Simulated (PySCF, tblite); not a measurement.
# C4H13GaN2: geometry, infrared bands and NMR shifts

Wanted: the infrared bands and NMR shifts of C4H13GaN2 (`[H]/N=C/[C@H](C)[N@H+](C)[GaH3-]`), by calculation.

The runs use tblite 0.8.0 and PySCF 2.14.0, with density-fitted response routines of our own; the level of theory stands in each step. All values are computed, except where a source is named. Atoms count from 0, in the outputs and in this text.

## 1. The molecule as given

20 atoms, charge 0, multiplicity 1; geometry from: force field or distance geometry start.

Bonds of the start (Å): C0–C1 1.50, C1–C2 1.50, C2–N3 1.28, C1–N4 1.44, N4–C5 1.46, N4–Ga6 1.88, C0–H7 1.13, C0–H8 1.12, C0–H9 1.10, C1–H10 1.12, C2–H11 1.09, N3–H12 1.06, N4–H13 1.04, C5–H14 1.12, C5–H15 1.11, C5–H16 1.10, Ga6–H17 1.59, Ga6–H18 1.62, Ga6–H19 1.63.

## 2. Geometry optimisation with GFN2-xTB

Job settings and geometry (Å):

```
{"job": {"kind": "relax", "xc": "GFN2-xTB", "basis": "xTB"}, "charge": 0, "multiplicity": 1}
C      0.780200     1.417500    -0.248600
C      0.763200    -0.074200    -0.136500
C      1.594500    -0.563100     1.014700
N      2.852000    -0.312100     1.034300
N     -0.543500    -0.675400    -0.164800
C     -0.919800    -0.736400    -1.578400
Ga    -1.906900     0.224500     0.759800
H      1.298800     1.931000     0.608200
H     -0.255400     1.825300    -0.357800
H      1.293500     1.730300    -1.170900
H      1.286000    -0.463400    -1.045600
H      1.091900    -1.116400     1.812100
H      3.445900    -0.648600     1.848200
H     -0.432900    -1.651100     0.184000
H     -1.185200     0.319800    -1.854100
H     -1.827200    -1.371000    -1.603800
H     -0.087000    -1.113300    -2.189300
H     -2.197400     1.716200     0.289100
H     -1.779700     0.159800     2.371000
H     -3.276200    -0.588800     0.425300
```

On the command line:

```
$ OMP_NUM_THREADS=1 python probes_run.py task.json out
```

The driver reads the jobs from task.json and runs them one after another.

Output:

```text
step      E/eV     max force
  0    -602.99593    3.205
  1    -603.34880    2.238
  2    -603.51961    1.852
  3    -603.62547    0.707
  4    -603.67530    0.444
  5    -603.69766    0.358
  6    -603.71807    0.314
  7    -603.73397    0.404
  8    -603.74868    0.410
  9    -603.76022    0.292
 10    -603.76853    0.184
 11    -603.77511    0.198
 12    -603.78257    0.232
 13    -603.79190    0.281
 14    -603.80257    0.255
 15    -603.81237    0.221
 16    -603.81950    0.182
 17    -603.82451    0.144
 18    -603.82943    0.181
 19    -603.83545    0.185
 20    -603.84237    0.166
 21    -603.84949    0.189
 22    -603.85661    0.235
 23    -603.86360    0.242
 24    -603.87023    0.222
 25    -603.87642    0.179
 26    -603.88177    0.157
 27    -603.88666    0.208
 28    -603.89196    0.210
 29    -603.89825    0.217
 30    -603.90547    0.205
 31    -603.91306    0.168
 32    -603.92030    0.170
 33    -603.92628    0.196
 34    -603.93109    0.190
 35    -603.93553    0.192
 36    -603.93968    0.163
 37    -603.94378    0.208
 38    -603.94885    0.183
 39    -603.95531    0.153
 40    -603.95825    0.134
 41    -603.96191    0.114
 42    -603.96474    0.122
 43    -603.96756    0.103
 44    -603.96987    0.099
 45    -603.97219    0.111
 46    -603.97470    0.112
 47    -603.97717    0.098
 48    -603.97934    0.097
 49    -603.98115    0.122
 50    -603.98305    0.117
 51    -603.98508    0.101
 52    -603.98742    0.094
 53    -603.98922    0.112
 54    -603.99121    0.109
 55    -603.99296    0.084
 56    -603.99466    0.097
 57    -603.99621    0.103
 58    -603.99779    0.101
 59    -603.99955    0.097
 60    -604.00166    0.115
 61    -604.00391    0.148
 62    -604.00611    0.173
 63    -604.00855    0.116
 64    -604.01199    0.135
 65    -604.01402    0.125
 66    -604.01676    0.113
 67    -604.01875    0.097
 68    -604.02070    0.109
 69    -604.02252    0.113
 70    -604.02456    0.122
 71    -604.02652    0.148
 72    -604.02817    0.126
 73    -604.02984    0.105
 74    -604.03172    0.085
 75    -604.03352    0.103
 76    -604.03615    0.131
 77    -604.03880    0.111
 78    -604.04134    0.108
 79    -604.04345    0.104
 80    -604.04507    0.111
 81    -604.04630    0.154
 82    -604.04851    0.117
 83    -604.05162    0.153
 84    -604.05397    0.137
 85    -604.05709    0.133
 86    -604.05979    0.109
 87    -604.06137    0.129
 88    -604.06281    0.076
 89    -604.06397    0.074
 90    -604.06695    0.108
 91    -604.06801    0.108
 92    -604.07044    0.091
 93    -604.07204    0.131
 94    -604.07333    0.101
 95    -604.07419    0.075
 96    -604.07492    0.076
 97    -604.07589    0.069
 98    -604.07722    0.082
 99    -604.07808    0.069
100    -604.07913    0.059
101    -604.08008    0.080
102    -604.08084    0.090
103    -604.08156    0.068
104    -604.08218    0.048
105    -604.08264    0.044
106    -604.08301    0.062
107    -604.08340    0.058
108    -604.08391    0.051
109    -604.08449    0.044
110    -604.08494    0.048
111    -604.08539    0.052
112    -604.08591    0.058
113    -604.08653    0.060
114    -604.08710    0.044
115    -604.08749    0.034
116    -604.08776    0.047
117    -604.08800    0.037
118    -604.08822    0.034
119    -604.08837    0.021
120    -604.08848    0.029
121    -604.08856    0.025
122    -604.08863    0.018
123    -604.08869    0.026
124    -604.08876    0.028
125    -604.08882    0.019
126    -604.08888    0.014
127    -604.08894    0.015
128    -604.08899    0.018
129    -604.08904    0.019
130    -604.08909    0.017
131    -604.08914    0.017
132    -604.08917    0.013
133    -604.08921    0.013
134    -604.08923    0.012
135    -604.08926    0.015
136    -604.08928    0.011
137    -604.08931    0.010
138    -604.08932    0.011
139    -604.08935    0.012
140    -604.08937    0.013
141    -604.08941    0.011
142    -604.08946    0.015
143    -604.08952    0.017
144    -604.08956    0.019
145    -604.08959    0.013
146    -604.08961    0.009
```

Along the way: (not every step is listed)

| step | energy from step 0 (eV) | largest force (eV/Å) |
| --- | --- | --- |
| 0 | 0.0000 | 3.2047 |
| 1 | -0.3529 | 2.2383 |
| 2 | -0.5237 | 1.8517 |
| 3 | -0.6295 | 0.7073 |
| 4 | -0.6794 | 0.4435 |
| 5 | -0.7017 | 0.3579 |
| 6 | -0.7221 | 0.3140 |
| 7 | -0.7380 | 0.4042 |
| 8 | -0.7527 | 0.4100 |
| 21 | -0.8536 | 0.1890 |
| 34 | -0.9352 | 0.1901 |
| 47 | -0.9812 | 0.0984 |
| 60 | -1.0057 | 0.1151 |
| 73 | -1.0339 | 0.1054 |
| 86 | -1.0639 | 0.1091 |
| 99 | -1.0821 | 0.0687 |
| 112 | -1.0900 | 0.0577 |
| 125 | -1.0929 | 0.0189 |
| 138 | -1.0934 | 0.0107 |
| 141 | -1.0935 | 0.0114 |
| 142 | -1.0935 | 0.0149 |
| 143 | -1.0936 | 0.0175 |
| 144 | -1.0936 | 0.0193 |
| 145 | -1.0937 | 0.0128 |
| 146 | -1.0937 | 0.0086 |

Close pairs (by a distance rule), those that changed most:

| bond | before (Å) | after (Å) | change (Å) |
| --- | --- | --- | --- |
| N4–Ga6 | 1.877 | 2.096 | +0.219 |
| Ga6–H19 | 1.627 | 1.540 | -0.087 |
| Ga6–H18 | 1.618 | 1.536 | -0.082 |
| Ga6–H17 | 1.591 | 1.533 | -0.058 |
| N3–H12 | 1.062 | 1.017 | -0.045 |
| C0–H7 | 1.125 | 1.087 | -0.038 |
| C1–N4 | 1.439 | 1.473 | +0.034 |
| C5–H14 | 1.123 | 1.090 | -0.034 |

The next job starts from the end point, and lists it.

## 3. Harmonic vibrations with GFN2-xTB

Job settings and geometry (Å):

```
{"job": {"kind": "ir", "xc": "GFN2-xTB", "basis": "xTB"}, "charge": 0, "multiplicity": 1}
C      0.793636     1.504733    -0.220855
C      0.909924    -0.016068    -0.197494
C      1.510427    -0.427723     1.116830
N      2.672166    -0.887227     1.155088
N     -0.423930    -0.630293    -0.312142
C     -0.921538    -0.678673    -1.686902
Ga    -1.985880     0.162941     0.838359
H      1.768329     1.953908    -0.045449
H      0.102984     1.823153     0.565021
H      0.420060     1.850929    -1.182213
H      1.568122    -0.365440    -1.006555
H      0.841074    -0.271089     1.977764
H      3.032011    -1.126099     2.075840
H     -0.333255    -1.601134    -0.000952
H     -1.022147     0.335477    -2.072463
H     -1.916885    -1.131005    -1.680129
H     -0.260432    -1.254353    -2.341287
H     -2.456202     1.348391    -0.011849
H     -1.420404     0.508414     2.223917
H     -2.883208    -1.088166     0.802436
```

Output:

```text
mode    cm-1     km/mol
  1      56.9      9.39
  2      69.3      3.71
  3     122.4      3.67
  4     169.3      3.08
  5     180.3      6.46
  6     201.7      1.07
  7     226.0      2.59
  8     245.9      6.44
  9     276.8     19.60
 10     319.3      7.88
 11     396.5     19.51
 12     437.4      4.88
 13     470.0     80.67
 14     497.3     78.04
 15     569.1     46.18
 16     699.9    478.91
 17     749.6    336.17
 18     758.5    307.13
 19     775.1     71.01
 20     886.8     14.29
 21     937.5     26.87
 22     968.1     70.66
 23    1011.1     18.77
 24    1036.0     53.45
 25    1060.5      6.66
 26    1078.8     13.41
 27    1109.6     17.66
 28    1155.7     14.04
 29    1180.8     39.85
 30    1217.5     15.36
 31    1269.1     15.18
 32    1302.0     28.94
 33    1340.0     28.77
 34    1357.5     33.43
 35    1387.5     12.59
 36    1410.6      2.30
 37    1451.7      2.81
 38    1459.2     10.15
 39    1470.9     16.24
 40    1476.8      5.93
 41    1504.6      3.66
 42    1755.2    137.46
 43    1818.8    488.04
 44    1836.9    466.96
 45    2808.8     91.30
 46    2890.1     46.83
 47    2959.1     18.94
 48    2961.7     47.51
 49    2969.7     14.38
 50    3015.5      5.54
 51    3029.6     22.88
 52    3045.2     11.81
 53    3237.5      6.27
 54    3350.9      8.19
```

Which atoms move in the most intense modes:

| cm⁻¹ | km/mol | atoms |
| --- | --- | --- |
| 470 | 80.7 | H19 42 %, H18 30 % |
| 700 | 478.9 | H17 36 %, H18 32 %, H19 30 % |
| 750 | 336.2 | H17 59 %, H18 29 % |
| 758 | 307.1 | H19 56 %, H18 31 % |
| 1755 | 137.5 | C2 58 %, N3 38 % |
| 1819 | 488.0 | H19 53 %, H18 44 % |
| 1837 | 467.0 | H17 68 %, H18 20 %, H19 10 % |
| 2809 | 91.3 | H11 93 % |

## 4. Shielding tensors: PBE0/pcSseg-1

The job, as its differences from that of step 3:

```diff
@@ -1,2 +1,2 @@
-{"job": {"kind": "ir", "xc": "GFN2-xTB", "basis": "xTB"}, "charge": 0, "multiplicity": 1}
+{"job": {"kind": "nmr", "xc": "PBE0", "basis": "pcSseg-1"}, "charge": 0, "multiplicity": 1}
 C      0.793636     1.504733    -0.220855
```

Level: GIAO PBE0/pcSseg-1 NMR shielding, non-relativistic, gas phase.

Output:

```text
coarse grid: 70512 points
cycle   1  E = -2193.6627522880  dE =  9.045e-02  |g| = 9.793e-01  |ddm| = 3.892e+00
cycle   2  E = -2193.6032206557  dE =  5.953e-02  |g| = 1.145e+00  |ddm| = 1.213e+00
cycle   3  E = -2193.7472677076  dE = -1.440e-01  |g| = 1.933e-01  |ddm| = 8.010e-01
cycle   4  E = -2193.7542144784  dE = -6.947e-03  |g| = 8.404e-02  |ddm| = 1.892e-01
cycle   5  E = -2193.7555282696  dE = -1.314e-03  |g| = 1.019e-02  |ddm| = 6.537e-02
cycle   6  E = -2193.7555464705  dE = -1.820e-05  |g| = 3.043e-03  |ddm| = 1.201e-02
cycle   7  E = -2193.7555485232  dE = -2.053e-06  |g| = 6.416e-04  |ddm| = 2.819e-03
final grid: 149944 points
cycle   8  E = -2193.7555558541  dE = -1.220e-07  |g| = 7.894e-04  |ddm| = 3.530e-03
cycle   9  E = -2193.7555556657  dE =  1.884e-07  |g| = 1.217e-03  |ddm| = 1.477e-03
cycle  10  E = -2193.7555559981  dE = -3.324e-07  |g| = 1.919e-04  |ddm| = 9.474e-04
cycle  11  E = -2193.7555560062  dE = -8.096e-09  |g| = 2.350e-05  |ddm| = 1.570e-04
cycle  12  E = -2193.7555560063  dE = -1.064e-10  |g| = 6.804e-06  |ddm| = 2.294e-05
converged SCF energy = -2193.7555560063

GIAO shielding tensors (ppm)
atom      isotropic    diamagn.    paramagn.     s11        s22        s33       span
  0 C      169.972     249.417     -79.445    154.218    172.134    183.563     29.345
  1 C      119.592     246.492    -126.900     97.715    120.779    140.281     42.566
  2 C        8.123     253.894    -245.771   -100.209      5.834    118.745    218.954
  3 N      -96.641     317.111    -413.752   -446.198    -79.069    235.344    681.542
  4 N      210.740     323.519    -112.780    192.782    198.193    241.244     48.462
  5 C      149.044     246.949     -97.904    118.395    142.278    186.460     68.065
  6 Ga    1496.137    2639.361   -1143.225   1429.483   1488.062   1570.864    141.382
  7 H       30.596      29.761       0.835     26.078     27.842     37.868     11.790
  8 H       29.517      30.733      -1.217     23.618     30.825     34.108     10.490
  9 H       30.012      31.123      -1.111     25.612     28.875     35.549      9.938
 10 H       28.552      33.263      -4.711     24.588     27.408     33.661      9.073
 11 H       23.008      31.821      -8.813     20.099     21.276     27.650      7.551
 12 H       20.371      29.470      -9.098     12.114     24.477     24.522     12.408
 13 H       29.506      35.030      -5.524     23.818     26.044     38.657     14.839
 14 H       28.835      30.740      -1.905     25.333     27.248     33.925      8.592
 15 H       28.438      29.300      -0.862     22.718     27.948     34.648     11.930
 16 H       29.307      29.705      -0.398     24.246     26.417     37.257     13.011
 17 H       27.906      30.566      -2.659     21.318     25.048     37.353     16.035
 18 H       27.539      30.581      -3.042     20.266     24.577     37.775     17.509
 19 H       27.939      30.486      -2.547     20.923     24.250     38.645     17.722
```

Run time: 79 s. Hardware: 1 thread of Arm Neoverse N1, shared host; peak memory 0.87 GiB.

The references, computed at this level on geometries of the same kind, shield at (ppm): 1H TMS 31.72, 13C TMS 186.9, 15N NH3 267.7. Their shielding less the atom's gives the shift. The references are single molecules in the gas phase, so shifts against H2O, NH3, PH3, H3PO4 or CFCl3 are not on the usual liquid scales and can be off by tens of ppm. Atoms listed in one row are averaged.

| atoms | environment | σ (ppm) | δ (ppm) |
| --- | --- | --- | --- |
| C2 | carbon bonded to C, N, H | 8.1 | 178.8 |
| C1 | carbon bonded to 2 C, N, H | 119.6 | 67.3 |
| C5 | carbon bonded to N, 3 H | 149.0 | 37.9 |
| C0 | carbon bonded to C, 3 H | 170.0 | 17.0 |
| H12 | hydrogen on a nitrogen bonded to C | 20.37 | 11.35 |
| H11 | hydrogen on a carbon bonded to C, N | 23.01 | 8.71 |
| H17, H18, H19 | hydrogen on a Ga bonded to N | 27.80 | 3.92 |
| H10 | hydrogen on a carbon bonded to 2 C, N | 28.55 | 3.16 |
| H14, H15, H16 | hydrogen on a carbon bonded to N | 28.86 | 2.86 |
| H13 | hydrogen on a nitrogen bonded to 2 C, Ga | 29.51 | 2.21 |
| H7, H8, H9 | hydrogen on a carbon bonded to C | 30.04 | 1.68 |
| N3 | nitrogen bonded to C, H | -96.6 | 364.4 |
| N4 | nitrogen bonded to 2 C, Ga, H | 210.7 | 57.0 |
| Ga6 | Ga bonded to N, 3 H | 1496 | – |

Charges from the same density, by scheme (e):

| atoms | Mulliken | IAO | Hirshfeld | ESP fit |
| --- | --- | --- | --- | --- |
| C0 | -0.22 | -0.41 | -0.11 | -0.57 |
| C1 | -0.10 | -0.02 | 0.03 | 0.48 |
| C2 | 0.04 | 0.04 | 0.06 | 0.29 |
| N3 | -0.32 | -0.43 | -0.22 | -0.77 |
| N4 | -0.64 | -0.29 | -0.06 | -0.50 |
| C5 | -0.11 | -0.31 | -0.05 | -0.24 |
| Ga6 | 0.22 | 0.18 | 0.21 | 0.48 |

Mayer bond orders: C0–C1 1.04, C1–C2 0.96, C2–N3 2.05, C1–N4 0.86, N4–C5 0.94, N4–Ga6 0.30.

## 5. Summary of results

```
                                                              quantity                                          value
                             strongest single infrared mode (GFN2-xTB)                          1819 cm⁻¹, 488 km/mol
                                          zero-point energy (GFN2-xTB)                                 100.0 kcal/mol
                                13C shifts against TMS (PBE0/pcSseg-1)                    178.8, 67.3, 37.9, 17.0 ppm
1H shifts against TMS (PBE0/pcSseg-1, means over atoms taken as alike)  11.35, 8.71, 3.92, 3.16, 2.86, 2.21, 1.68 ppm
                                15N shifts against NH3 (PBE0/pcSseg-1)                                364.4, 57.0 ppm
                                      shieldings of Ga (PBE0/pcSseg-1)                                 Ga6 1496.1 ppm
```

Over 146 steps the energy fell by 1.094 eV; of the close pairs, N4–Ga6 changed most, 1.877 to 2.096 Å. No mode is imaginary among the 54: a minimum at this level. The strongest single mode, at 1819 cm⁻¹, moves mainly H19 and H18. GFN2-xTB is a fitted tight-binding method: band positions and strengths are rough. Its intensities can rank the bands wrongly. At PBE0/pcSseg-1: Shielding is most anisotropic at N3 (span 682 ppm, paramagnetic term -414 ppm). Spin-orbit coupling is left out, which matters for shieldings and couplings at and beside the heavy atoms.
